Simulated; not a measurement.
# HfBr2: one candidate of a structure search

The task: take a trial cell of HfBr2 to zero force and stress.

Method: DFT PBE, scalar-relativistic, plane waves, PAW.

## (1) The system as given

The structure is tetragonal, space group P4mm (No. 99). Conventional cell: a = 4.347 Å, b = 4.347 Å, c = 4.661 Å, α = 90.00°, β = 90.00°, γ = 90.00°. Around Hf (site symmetry 4mm) lie 4 Br at 2.64 Å. Around Br (site symmetry 2mm) lie 2 Hf at 2.64 Å.

Coordinates:

```cif
data_structure
_symmetry_space_group_name_H-M 'P 1'
_symmetry_Int_Tables_number 1
_cell_length_a 4.3470
_cell_length_b 4.3470
_cell_length_c 4.6609
_cell_angle_alpha 90.000
_cell_angle_beta 90.000
_cell_angle_gamma 90.000
_cell_volume 88.08
loop_
_atom_site_label
_atom_site_type_symbol
_atom_site_fract_x
_atom_site_fract_y
_atom_site_fract_z
_atom_site_occupancy
Hf1 Hf 0.00000 0.00000 0.56137 1
Br1 Br 0.50000 0.00000 0.88216 1
Br2 Br 0.00000 0.50000 0.88216 1
```

A structure generator made this guess: random cell by space group and Wyckoff sites (P4mm, No. 99). Its size is a rough estimate.

## (2) Probe: one point on a coarse mesh

Input file input.yaml:

```yaml
crystal:
  lattice:
    - [4.34703842, 0.0, 0.0]
    - [0.0, 4.34703842, 0.0]
    - [0.0, 0.0, 4.66088066]
  atoms:
    - { symbol: Hf, position: [0.0, 0.0, 0.56136693] }
    - { symbol: Br, position: [0.5, 0.0, 0.88215633] }
    - { symbol: Br, position: [0.0, 0.5, 0.88215633] }
basis:
  ecutwfc: 420
kpoints:
  mp_grid: { grid: [4, 4, 4] }
hamiltonian:
  xc: pbe
scf:
  occupations: { method: gaussian, width: 0.1 }
  lower_state_search: "off"
output:
  forces: true
  stress: true
  eigenvalues: true
```

The run is started by

```
$ dft run input.yaml --threads 1 --pin off --max-ram 2560MiB --backend cpu --events-out ev --progress --plain --runs-dir out
```

Log, shortened:

```text
Warning: RAYON_NUM_THREADS=1 ignored (pool sized by the plan → 1); use --threads N
[...]
Pseudopotentials: kind: paw
Pseudopotential: Hf, paw, valence charge 26, recommended cutoff 420 eV (normal), Hf.paw
Pseudopotential: Br, paw, valence charge 7, recommended cutoff 420 eV (normal), Br.paw
Functional definition: PBE
[...]
Crystal: 3 atoms, lattice volume = 88.075 Å³
Basis set: ecut = 420 eV, 1711 PW (Γ), exchange–correlation on 60×60×64 points (8 copies of the dense FFT grid, shifted against one another)
Bands: 24, of which v1, the nominal top of the filled ones, is band 20 counted from 1 (19 counted from 0)
Symmetry: 8 space group operations
Space group: P4mm (ITA 99), of the structure as read, at distance tolerance 4.4e-5 Å
[...]
SCF iter   9: F=-21287.155924 eV  HF=-21287.155924 eV  |F-HF|=1.83e-8  |Δ(HF+E_count)|=   1.15e-7  Δρ=4.33e-6  dr2=4.12e-8  ethr=2.50e-10  ⟨swp⟩=6.0  Hψ=1998  notcnv=0
[...]
SCF converged after 9 iterations
Free energy (F): -21287.155924 eV
[...]
E sigma→0 (E₀):  -21287.143055 eV
Entropy (-TS):   -0.025739 eV (-8.580 meV/atom)
Fermi energy:    9.163100 eV
[...]
--- Forces (eV/Å), atoms counted from 1 ---
  atom   1  Hf    -0.00000000     0.00000000     0.28885742
  atom   2  Br    -0.00000000     0.00000000    -0.14434676
  atom   3  Br     0.00000000     0.00000000    -0.14434676
[...]
--- Stress (GPa, compression-positive) ---
        8.938011       0.000000      -0.000000
        0.000000       8.938011       0.000000
        0.000000       0.000000      -4.831028
  P = ⅓ Tr σ = 4.3483 GPa (43.483 kbar)
--- Band table (eV; the first three rows and the last of 18) ---
[... band rows left out ...]
[...]
```

It took 4.9 s on 1 thread of Intel Xeon Platinum 8259CL at 2.50GHz (Skylake/Cascade Lake), shared host; peak memory 0.42 GiB.

Read-out: pressure 4.3 GPa, largest force 0.29 eV/Å, gap on this mesh none (metal). A cheap, loose relaxation comes first.

## (3) Rough relaxation on the coarse mesh

Edit input.yaml of step 2 so:

```diff
@@ -22 +22,6 @@
   eigenvalues: true
+relax:
+  adjacent_minimum: "off"
+  f_tol: 0.04
+  max_steps: 70
+  cell: { stress_tol: 0.4 }
```

The run is started by

```
$ dft run input.yaml --threads 1 --pin off --max-ram 2560MiB --backend cpu --events-out ev --progress --plain --runs-dir out
```

Log:

```text
Warning: RAYON_NUM_THREADS=1 ignored (pool sized by the plan → 1); use --threads N
Engine: dft, x86_64-unknown-linux-gnu
[... 4 set-up lines as earlier in the session ...]
  parameter kappa = 0.804
  parameter beta = 0.06672455060314922
  exchange = pbe_x(kappa = kappa, mu = beta*pi^2/3)
  correlation = pbe_c(beta = beta)
Crystal: 3 atoms, lattice volume = 88.075 Å³
Basis set: ecut = 420 eV, 1711 PW (Γ), exchange–correlation on 60×60×64 points (8 copies of the dense FFT grid, shifted against one another)
Bands: 24, of which v1, the nominal top of the filled ones, is band 20 counted from 1 (19 counted from 0)
[... 2 set-up lines as earlier in the session ...]
k-points: 18 of 64 (time reversal used)
Non-local potential: Hf, projectors of the file, l = 0: 3, l = 1: 2, l = 2: 2, l = 3: 3
Non-local potential: Br, projectors of the file, l = 0: 2, l = 1: 2, l = 2: 2
PAW form: soft (Blöchl's): semilocal exchange-correlation on the pseudo side does not see the compensation charge
PAW one-centre angular grid: Hf, 590 points (default); XC on 64 Gauss nodes
PAW one-centre angular grid: Br, 110 points (default); XC on 64 Gauss nodes
Initial density: superposition of atomic densities (neutral atoms: chi_scale 0, normalization atom), corrected by the library's trained network
Initial wavefunctions: pseudopotential atomic-orbital guess
Functional: x = pbe(κ = 0.804, μ = 0.2195149727645171), c = pbe(β = 0.06672455060314922)
SCF iter   1: F=—  HF=-21287.153278 eV  |F-HF|=—  |Δ(HF+E_count)|=         —  Δρ=5.68e-3  dr2=2.03e-2  ethr=1.77e-3  ⟨swp⟩=6.1  Hψ=1795  notcnv=0
preconditioner: auto → LDOS  [metal: Δε(μ)=0.010 eV  Ē_g=11.124 eV  σ=0.100 eV  W_gap=0.06  n_scr=18 (ndim 8)  ℏωp=22.4 eV  f_vac=0.069  D(μ)=5.34/eV (n_scr^D=56)  β→1.0]
SCF iter   2: F=—  HF=-21287.155332 eV  |F-HF|=—  |Δ(HF+E_count)|=   2.05e-3  Δρ=1.86e-3  dr2=3.37e-3  ethr=5.07e-5  ⟨swp⟩=2.1  Hψ=979  notcnv=0
SCF iter   3: F=—  HF=-21287.155732 eV  |F-HF|=—  |Δ(HF+E_count)|=   4.00e-4  Δρ=6.13e-4  dr2=5.04e-4  ethr=8.43e-6  ⟨swp⟩=2.0  Hψ=781  notcnv=0
SCF iter   4: F=—  HF=-21287.155883 eV  |F-HF|=—  |Δ(HF+E_count)|=   1.52e-4  Δρ=3.92e-4  dr2=1.78e-4  ethr=1.26e-6  ⟨swp⟩=2.0  Hψ=780  notcnv=0
SCF iter   5: F=—  HF=-21287.155886 eV  |F-HF|=—  |Δ(HF+E_count)|=   2.50e-6  Δρ=1.43e-4  dr2=4.00e-5  ethr=4.45e-7  ⟨swp⟩=2.0  Hψ=747  notcnv=0
SCF iter   6: F=—  HF=-21287.155927 eV  |F-HF|=—  |Δ(HF+E_count)|=   4.11e-5  Δρ=6.85e-5  dr2=4.47e-6  ethr=1.00e-7  ⟨swp⟩=2.1  Hψ=784  notcnv=0
SCF iter   7: F=—  HF=-21287.155924 eV  |F-HF|=—  |Δ(HF+E_count)|=   2.97e-6  Δρ=3.53e-5  dr2=2.03e-6  ethr=1.12e-8  ⟨swp⟩=2.0  Hψ=784  notcnv=0
SCF iter   8: F=—  HF=-21287.155924 eV  |F-HF|=—  |Δ(HF+E_count)|=   2.82e-7  Δρ=1.59e-5  dr2=4.43e-7  ethr=5.07e-9  ⟨swp⟩=2.4  Hψ=629  notcnv=0
SCF iter   9: F=-21287.155924 eV  HF=-21287.155924 eV  |F-HF|=1.83e-8  |Δ(HF+E_count)|=   1.15e-7  Δρ=4.33e-6  dr2=4.12e-8  ethr=2.50e-10  ⟨swp⟩=6.0  Hψ=1998  notcnv=0
SCF 1 converged in 9 iterations: F = -21287.155924 eV  dr2 = 4.12e-8
relax step   1: F+E_penalty+E_count = -21287.15592437 eV  Δ(F+E_penalty+E_count) = +0.000e0 eV  max|allowed force component| = 2.888e-1 eV/Å  Δτ_max = 0.0000 Å  P = +4.348 GPa  Ω = 88.075 Å³  (9 SCF iters, dr2 threshold 1.00e-7 eV, accepted)
Crystal: 3 atoms, lattice volume = 94.129 Å³
Basis set: ecut = 420 eV, 1847 PW (Γ), exchange–correlation on 60×60×64 points (8 copies of the dense FFT grid, shifted against one another)
Initial density: handed on by an earlier stage of this run
Initial wavefunctions: those handed on with the density
iter 1 solved again at ethr=8.75e-4 eV; its pass at ethr=3.10e-3 eV (dr2=3.50e-1 eV) is discarded
SCF iter   1: F=—  HF=-21287.779121 eV  |F-HF|=—  |Δ(HF+E_count)|=         —  Δρ=1.46e-2  dr2=3.49e-1  ethr=8.75e-4  ⟨swp⟩=1.0  Hψ=2839  notcnv=0
preconditioner: auto → LDOS  [metal: Δε(μ)=0.107 eV  Ē_g=11.149 eV  σ=0.100 eV  W_gap=0.45  n_scr=18 (ndim 8)  ℏωp=21.7 eV  f_vac=0.084  D(μ)=2.76/eV (n_scr^D=18)  β→1.0]
SCF iter   2: F=—  HF=-21287.709836 eV  |F-HF|=—  |Δ(HF+E_count)|=   6.93e-2  Δρ=9.09e-3  dr2=8.78e-2  ethr=8.73e-4  ⟨swp⟩=3.1  Hψ=934  notcnv=0
SCF iter   3: F=—  HF=-21287.700751 eV  |F-HF|=—  |Δ(HF+E_count)|=   9.09e-3  Δρ=2.73e-3  dr2=1.59e-2  ethr=2.19e-4  ⟨swp⟩=3.0  Hψ=966  notcnv=0
SCF iter   4: F=—  HF=-21287.699227 eV  |F-HF|=—  |Δ(HF+E_count)|=   1.52e-3  Δρ=6.66e-4  dr2=1.07e-3  ethr=3.97e-5  ⟨swp⟩=2.1  Hψ=670  notcnv=0
SCF iter   5: F=—  HF=-21287.699373 eV  |F-HF|=—  |Δ(HF+E_count)|=   1.46e-4  Δρ=2.90e-4  dr2=1.25e-4  ethr=2.67e-6  ⟨swp⟩=2.0  Hψ=738  notcnv=0
SCF iter   6: F=—  HF=-21287.699422 eV  |F-HF|=—  |Δ(HF+E_count)|=   4.95e-5  Δρ=1.75e-4  dr2=6.78e-5  ethr=3.12e-7  ⟨swp⟩=2.0  Hψ=784  notcnv=0
SCF iter   7: F=—  HF=-21287.699412 eV  |F-HF|=—  |Δ(HF+E_count)|=   1.02e-5  Δρ=6.54e-5  dr2=6.38e-6  ethr=1.70e-7  ⟨swp⟩=2.0  Hψ=758  notcnv=0
SCF iter   8: F=—  HF=-21287.699414 eV  |F-HF|=—  |Δ(HF+E_count)|=   1.35e-6  Δρ=3.45e-5  dr2=1.94e-6  ethr=1.60e-8  ⟨swp⟩=2.2  Hψ=804  notcnv=0
SCF iter   9: F=-21287.699413 eV  HF=-21287.699413 eV  |F-HF|=1.49e-8  |Δ(HF+E_count)|=   3.78e-7  Δρ=1.32e-5  dr2=1.57e-7  ethr=7.50e-10  ⟨swp⟩=5.6  Hψ=2735  notcnv=0
SCF 2 converged in 9 iterations: F = -21287.699413 eV  dr2 = 1.57e-7
relax step   2: F+E_penalty+E_count = -21287.69941314 eV  Δ(F+E_penalty+E_count) = -5.435e-1 eV  max|allowed force component| = 6.950e-1 eV/Å  Δτ_max = 0.0588 Å  P = +1.687 GPa  Ω = 94.129 Å³  energy of the carried Pulay correction = -6.805e-4 eV  (9 SCF iters, dr2 threshold 3.00e-7 eV, accepted)
Crystal: 3 atoms, lattice volume = 96.407 Å³
Basis set: ecut = 420 eV, 1871 PW (Γ), exchange–correlation on 60×60×64 points (8 copies of the dense FFT grid, shifted against one another)
iter 1 solved again at ethr=3.76e-4 eV; its pass at ethr=3.10e-3 eV (dr2=1.50e-1 eV) is discarded
SCF iter   1: F=—  HF=-21288.270003 eV  |F-HF|=—  |Δ(HF+E_count)|=         —  Δρ=1.15e-2  dr2=1.51e-1  ethr=3.76e-4  ⟨swp⟩=1.6  Hψ=3033  notcnv=0
preconditioner: auto → LDOS  [insulator: Δε(μ)=0.140 eV  Ē_g=11.241 eV  σ=0.100 eV  W_gap=0.53  n_scr=18 (ndim 8)  ℏωp=21.4 eV  f_vac=0.123  D(μ)=2.13/eV (n_scr^D=18)  ε∞_Penn≈4.6  β→1.0]
SCF iter   2: F=—  HF=-21288.242401 eV  |F-HF|=—  |Δ(HF+E_count)|=   2.76e-2  Δρ=6.10e-3  dr2=4.87e-2  ethr=3.76e-4  ⟨swp⟩=3.0  Hψ=915  notcnv=0
SCF iter   3: F=—  HF=-21288.230086 eV  |F-HF|=—  |Δ(HF+E_count)|=   1.23e-2  Δρ=1.84e-3  dr2=4.20e-3  ethr=1.22e-4  ⟨swp⟩=3.0  Hψ=933  notcnv=0
SCF iter   4: F=—  HF=-21288.229390 eV  |F-HF|=—  |Δ(HF+E_count)|=   6.96e-4  Δρ=3.51e-4  dr2=2.70e-4  ethr=1.05e-5  ⟨swp⟩=2.5  Hψ=847  notcnv=0
SCF iter   5: F=—  HF=-21288.229630 eV  |F-HF|=—  |Δ(HF+E_count)|=   2.39e-4  Δρ=1.38e-4  dr2=4.37e-5  ethr=6.75e-7  ⟨swp⟩=2.1  Hψ=661  notcnv=0
SCF iter   6: F=—  HF=-21288.229651 eV  |F-HF|=—  |Δ(HF+E_count)|=   2.09e-5  Δρ=5.96e-5  dr2=5.79e-6  ethr=1.09e-7  ⟨swp⟩=2.0  Hψ=716  notcnv=0
SCF iter   7: F=—  HF=-21288.229654 eV  |F-HF|=—  |Δ(HF+E_count)|=   3.05e-6  Δρ=2.38e-5  dr2=9.31e-7  ethr=1.45e-8  ⟨swp⟩=2.4  Hψ=789  notcnv=0
SCF iter   8: F=-21288.229654 eV  HF=-21288.229654 eV  |F-HF|=1.57e-7  |Δ(HF+E_count)|=   2.57e-7  Δρ=9.57e-6  dr2=5.69e-8  ethr=7.50e-10  ⟨swp⟩=8.4  Hψ=2631  notcnv=0
SCF 3 converged in 8 iterations: F = -21288.229654 eV  dr2 = 5.69e-8
relax step   3: F+E_penalty+E_count = -21288.22965368 eV  Δ(F+E_penalty+E_count) = -5.302e-1 eV  max|allowed force component| = 4.708e-1 eV/Å  Δτ_max = 0.0980 Å  P = +1.707 GPa  Ω = 96.407 Å³  energy of the carried Pulay correction = -9.251e-4 eV  (8 SCF iters, dr2 threshold 3.00e-7 eV, accepted)
[... from here on, the SCF cycles and remarks between the steps are left out ...]
relax step   4: F+E_penalty+E_count = -21288.63142431 eV  Δ(F+E_penalty+E_count) = -4.018e-1 eV  max|allowed force component| = 2.978e-1 eV/Å  Δτ_max = 0.0755 Å  P = +0.880 GPa  Ω = 97.639 Å³  energy of the carried Pulay correction = -1.055e-3 eV  (8 SCF iters, dr2 threshold 3.00e-7 eV, accepted)
relax step   5: F+E_penalty+E_count = -21288.95254239 eV  Δ(F+E_penalty+E_count) = -3.211e-1 eV  max|allowed force component| = 4.751e-1 eV/Å  Δτ_max = 0.0356 Å  P = +0.149 GPa  Ω = 96.290 Å³  energy of the carried Pulay correction = -9.128e-4 eV  (7 SCF iters, dr2 threshold 3.00e-7 eV, accepted)
relax step   6: F+E_penalty+E_count = -21289.20763242 eV  Δ(F+E_penalty+E_count) = -2.551e-1 eV  max|allowed force component| = 4.137e-1 eV/Å  Δτ_max = 0.0828 Å  P = +0.419 GPa  Ω = 93.606 Å³  energy of the carried Pulay correction = -6.236e-4 eV  (7 SCF iters, dr2 threshold 3.00e-7 eV, accepted)
relax step   7: F+E_penalty+E_count = -21289.34601852 eV  Δ(F+E_penalty+E_count) = -1.384e-1 eV  max|allowed force component| = 4.763e-1 eV/Å  Δτ_max = 0.1949 Å  P = +0.091 GPa  Ω = 93.345 Å³  energy of the carried Pulay correction = -5.949e-4 eV  (7 SCF iters, dr2 threshold 3.00e-7 eV, accepted)
relax step   8: F+E_penalty+E_count = -21289.46337187 eV  Δ(F+E_penalty+E_count) = -1.174e-1 eV  max|allowed force component| = 4.164e-1 eV/Å  Δτ_max = 0.1958 Å  P = -0.345 GPa  Ω = 95.022 Å³  energy of the carried Pulay correction = -7.772e-4 eV  (8 SCF iters, dr2 threshold 3.00e-7 eV, accepted)
relax step   9: F+E_penalty+E_count = -21289.51587714 eV  Δ(F+E_penalty+E_count) = -5.251e-2 eV  max|allowed force component| = 8.373e-2 eV/Å  Δτ_max = 0.1950 Å  P = +0.094 GPa  Ω = 94.766 Å³  energy of the carried Pulay correction = -7.496e-4 eV  (7 SCF iters, dr2 threshold 3.00e-7 eV, accepted)
relax step  10: F+E_penalty+E_count = -21289.31892337 eV  Δ(F+E_penalty+E_count) = +1.970e-1 eV  max|allowed force component| = 1.386e-1 eV/Å  Δτ_max = 0.1343 Å  P = -4.853 GPa  Ω = 107.979 Å³  energy of the carried Pulay correction = -2.080e-3 eV  (7 SCF iters, dr2 threshold 3.00e-7 eV, rejected (line search))
relax step  11: F+E_penalty+E_count = -21289.51897955 eV  Δ(F+E_penalty+E_count) = -3.102e-3 eV  max|allowed force component| = 1.917e-2 eV/Å  Δτ_max = 0.0463 Å  P = +0.063 GPa  Ω = 95.078 Å³  energy of the carried Pulay correction = -7.832e-4 eV  (10 SCF iters, accepted)
relax step  12: F+E_penalty+E_count = -21289.56649489 eV  Δ(F+E_penalty+E_count) = -4.752e-2 eV  max|allowed force component| = 1.923e-2 eV/Å  Δτ_max = 0.0000 Å  P = +0.815 GPa  Ω = 95.078 Å³  stress off target by 1.17e0 GPa  SCF on the basis re-selected at this cell (its energy is not comparable with the rows above)  (7 SCF iters)
relax step  13: F+E_penalty+E_count = -21289.57107603 eV  Δ(F+E_penalty+E_count) = -4.581e-3 eV  max|allowed force component| = 4.000e-3 eV/Å  Δτ_max = 0.0115 Å  P = +0.191 GPa  Ω = 96.154 Å³  energy of the carried Pulay correction = -1.306e-4 eV  (6 SCF iters, dr2 threshold 3.00e-7 eV, accepted)
iter 1 solved again at ethr=6.60e-7 eV; its pass at ethr=3.10e-3 eV (dr2=2.64e-4 eV) is discarded
SCF iter   1: F=—  HF=-21289.571277 eV  |F-HF|=—  |Δ(HF+E_count)|=         —  Δρ=1.79e-5  dr2=2.14e-7  ethr=6.60e-7  ⟨swp⟩=3.9  Hψ=3116  notcnv=0
eigensolver tolerance schedule: the retry pair's looser diagonalisation over-reported the residual by 1229.68 of it (diagonalisation noise at 0.35 of the residual, at the tolerance the schedule requests for it); recorded, not acted on — ethr = c·dr2/N_el stays at c = 1.0e-1
preconditioner: auto → LDOS  [metal: Δε(μ)=0.005 eV  Ē_g=11.459 eV  σ=0.100 eV  W_gap=0.03  n_scr=18 (ndim 8)  ℏωp=21.4 eV  f_vac=0.154  D(μ)=2.47/eV (n_scr^D=10)  β→1.0]
SCF iter   2: F=—  HF=-21289.571196 eV  |F-HF|=—  |Δ(HF+E_count)|=   8.10e-5  Δρ=8.60e-6  dr2=5.27e-8  ethr=5.36e-10  ⟨swp⟩=3.1  Hψ=964  notcnv=0
SCF iter   3: F=—  HF=-21289.571195 eV  |F-HF|=—  |Δ(HF+E_count)|=   3.38e-8  Δρ=5.14e-6  dr2=3.07e-8  ethr=1.32e-10  ⟨swp⟩=2.0  Hψ=794  notcnv=0
SCF iter   4: F=—  HF=-21289.571195 eV  |F-HF|=—  |Δ(HF+E_count)|=   4.62e-9  Δρ=2.04e-6  dr2=6.35e-9  ethr=7.67e-11  ⟨swp⟩=2.0  Hψ=791  notcnv=0
SCF iter   5: F=-21289.571195 eV  HF=-21289.571195 eV  |F-HF|=7.35e-10  |Δ(HF+E_count)|=  6.18e-10  Δρ=7.37e-7  dr2=9.82e-10  ethr=4.80e-12  ⟨swp⟩=3.1  Hψ=1866  notcnv=0
SCF 14 converged in 5 iterations: F = -21289.571195 eV  dr2 = 9.82e-10
relax step  14: F+E_penalty+E_count = -21289.57119546 eV  Δ(F+E_penalty+E_count) = -1.194e-4 eV  max|allowed force component| = 3.716e-3 eV/Å  Δτ_max = 0.0000 Å  P = +0.189 GPa  Ω = 96.154 Å³  stress off target by 1.96e-1 GPa  SCF on the basis re-selected at this cell (its energy is not comparable with the rows above)  (5 SCF iters)
basis re-selected at this cell: Δ(F+E_penalty+E_count) = -1.194e-4 eV, ΔP = -0.002 GPa vs the last step (what re-selecting the basis moved, of the pressure what is left beyond the Pulay correction that the steps carried, after the strain that the cell walked since its last selection, with what the two solves' SCF thresholds leave and, on support functions, any second-order correction that the steps lacked; it is no measure of the basis error at this ecutwfc). This SCF's stress stands 1.96e-1 GPa from its target on what of the cell is left free (relax.cell.stress_tol is 4.00e-1 GPa) and its largest allowed force component is 3.72e-3 eV/Å (relax.f_tol is 4.00e-2 eV/Å): within both
SCF converged after 5 iterations
Free energy (F): -21289.571195 eV
Harris-Foulkes:  -21289.571195 eV  (|F-HF|=7.35e-10)
Internal energy: -21289.558859 eV  (E = F + TS)
E sigma→0 (E₀):  -21289.565027 eV
Entropy (-TS):   -0.012336 eV (-4.112 meV/atom)
Fermi energy:    7.448436 eV
--- Per-component energies (eV) ---
  E_band       = -335.754112
  E_kinetic    = 686.808031
  E_local      = -8704.082650  (includes V_loc(G=0)·N_el)
  E_nonlocal   = -1104.037306
  E_hartree    = 3926.228426
  E_xc         = -826.877297
  E_vxc        = -470.465474  (∫ρ·V_xc dr)
  E_paw        = -11419.154086  (= ΣΔE_a)
  E_vpaw       = 1403.564122  (= ΣTr[D̂ρ^β])
  E_aug_tail   = -0.000002  (compensation charges beyond the density's cutoff)
  E_ewald      = -3848.443975
  E_smearing   = -0.012336  (= −TS)
  E_closure    = -0.000000  (closes the sum)
  Σ components = -21289.571195   (vs F -21289.571195, Δ=0.00e0)
--- Forces (eV/Å), atoms counted from 1 ---
  atom   1  Hf     0.00000000    -0.00000000     0.00370828
  atom   2  Br    -0.00000000     0.00000000    -0.00186596
  atom   3  Br     0.00000000    -0.00000000    -0.00186596
  max |Σ_I F_I| component: 2.36e-5 eV/Å
--- Stress (GPa, compression-positive) ---
        0.195543       0.000000      -0.000000
        0.000000       0.195543      -0.000000
       -0.000000      -0.000000       0.175891
  P = ⅓ Tr σ = 0.1890 GPa (1.890 kbar)
--- Band table (eV; the first three rows and the last of 18) ---
  k-point 0: bands = ["-56.0932", "-24.9232", "-24.9232", "-24.2548", "-9.5227", "-9.0652", "-6.1447", "-6.1447", "-6.0643", "-6.0609", "-5.9977", "-5.9977", "-5.9475", "1.8073", "1.8073", "3.7389", "3.7389", "4.5769", "5.0132", "5.4727", "6.9171", "8.6587", "8.8892", "9.1215"]
  k-point 1: bands = ["-56.0909", "-24.9165", "-24.9165", "-24.3267", "-9.3455", "-8.9100", "-6.1444", "-6.1444", "-6.0661", "-6.0623", "-5.9927", "-5.9927", "-5.9572", "2.0453", "2.0453", "2.8406", "3.6995", "3.9103", "3.9103", "7.1204", "7.4515", "7.8248", "7.8248", "8.7548"]
  k-point 2: bands = ["-56.0885", "-24.9099", "-24.9099", "-24.3976", "-9.1544", "-8.7435", "-6.1441", "-6.1441", "-6.0681", "-6.0636", "-5.9877", "-5.9877", "-5.9663", "1.7345", "2.3368", "2.3368", "2.6731", "4.0971", "4.0971", "6.8019", "6.8019", "7.3433", "8.8469", "9.1705"]
  k-point 17: bands = ["-56.0885", "-24.9172", "-24.9172", "-24.3970", "-8.6912", "-8.6912", "-6.1199", "-6.1199", "-6.0660", "-6.0638", "-5.9731", "-5.9731", "-5.9652", "0.2674", "1.4304", "1.9051", "1.9051", "2.1464", "4.7392", "8.4220", "8.8119", "8.8119", "9.7407", "11.2064"]
--- Relaxed structure (12 steps of the walk, 11 accepted, 2 SCFs on fresh bases) ---
  F+E_penalty+E_count = -21289.57119546 eV   max|allowed force component| = 3.716e-3 eV/Å   (the final SCF, on the basis selected at the relaxed cell)
  cell:  # Å, volume = 96.1537 Å³
    - [5.254342306317667, -1.1290163584186084e-33, 7.526775722790723e-34]
    - [-1.881693930697681e-33, 5.254342306317667, 0.0]
    - [8.070184803775627e-34, 0.0, 3.4828076349034243]
  atoms:
    - { symbol: Hf, position: [-3.012700224037405e-33, 9.059701357463731e-83, 0.7746778830441313] }
    - { symbol: Br, position: [0.5, -2.5593475743642284e-68, 0.7755008534779341] }
    - { symbol: Br, position: [2.7468737336811625e-33, 0.5, 0.7755008534779342] }
```

Run time: 91 s. Hardware: 1 thread of Intel Xeon Platinum 8259CL at 2.50GHz (Skylake/Cascade Lake), shared host; peak memory 0.44 GiB.

Relaxation path:

```csv
step,energy from step 1 (eV/cell),largest force component (eV/Å),pressure (GPa),volume (Å³)
1,0.0000,0.2888,4.35,88.08
2,-0.5435,0.6950,1.69,94.13
3,-1.0737,0.4708,1.71,96.41
4,-1.4755,0.2978,0.88,97.64
5,-1.7966,0.4751,0.15,96.29
6,-2.0517,0.4137,0.42,93.61
7,-2.1901,0.4763,0.09,93.34
8,-2.3074,0.4164,-0.35,95.02
9,-2.3600,0.0837,0.09,94.77
10,-2.1630,0.1386,-4.85,107.98
11,-2.3631,0.0192,0.06,95.08
12,-2.4106,0.0192,0.82,95.08
13,-2.4152,0.0040,0.19,96.15
14,-2.4153,0.0037,0.19,96.15
```

Step 1 is the start. Steps 12, 14 each repeat the geometry before them on a plane-wave basis chosen anew, so the energy can jump there without any move. Step 10 was tried and not accepted.

|  | before | after | change |
| --- | --- | --- | --- |
| a (Å) | 4.347 | 5.254 | +20.9 % |
| b (Å) | 4.347 | 5.254 | +20.9 % |
| c (Å) | 4.661 | 3.483 | -25.3 % |
| volume (Å³/atom) | 29.36 | 32.05 | +9.2 % |
| shortest distance (Å) | 2.638 | 2.627 | -0.4 % |
| space group (0.01 Å) | P4mm | P4/mmm | changed |

Forces and stress were held to the start's 8 operations: a distortion of lower symmetry was not tested.

(Continued in part 2 of 2.)
